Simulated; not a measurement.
Crystal: RaF2.

```
CELL_PARAMETERS angstrom
0.00000 3.18400 3.18400
3.18400 0.00000 3.18400
3.18400 3.18400 0.00000
ATOMIC_POSITIONS crystal
Ra 0.00000 0.00000 0.00000
F 0.75000 0.75000 0.75000
F 0.25000 0.25000 0.25000
```

Base run:

| Property | Result |
| --- | --- |
| Program | unnamed code |
| Functional | PBEsol |
| Potentials or basis | all-electron LAPW, relativistic spinors |
| Cutoff | 199 eV (chosen from the basis error) |
| Basis error allowed | 0.002 eV/atom |
| k mesh | 5 × 5 × 5 |
| Occupations | fermi-dirac, width 0.05 eV |
| Spin | spin-orbit coupling, no magnetisation |

Its results: band gap on the k mesh 5.74 eV, indirect (least direct gap 6.01 eV); pressure -1.1 GPa.

Q: The run is repeated on the same cell with these changes: potentials or basis from all-electron LAPW, relativistic spinors to all-electron LAPW, scalar-relativistic; spin from spin-orbit coupling, no magnetisation to no spin polarisation. What comes out?

A: Band gap on the k mesh 5.96 eV, indirect (least direct gap 6.11 eV); pressure -1.0 GPa.

Spin-orbit coupling splits the band edges, which narrows the gap.

Caveats: spin-orbit coupling is left out, which moves the levels of the heavy elements (some runs).

Wall time of the runs with 3 atoms in the input: PBEsol band structure, 4.2 s; PBEsol band structure with spin-orbit coupling, 26 s. They ran on 2 threads of Intel Xeon 6975P-C (Granite Rapids). The times give a sense of scale, and aren't a controlled comparison. The hosts were shared, and the program was a development build.
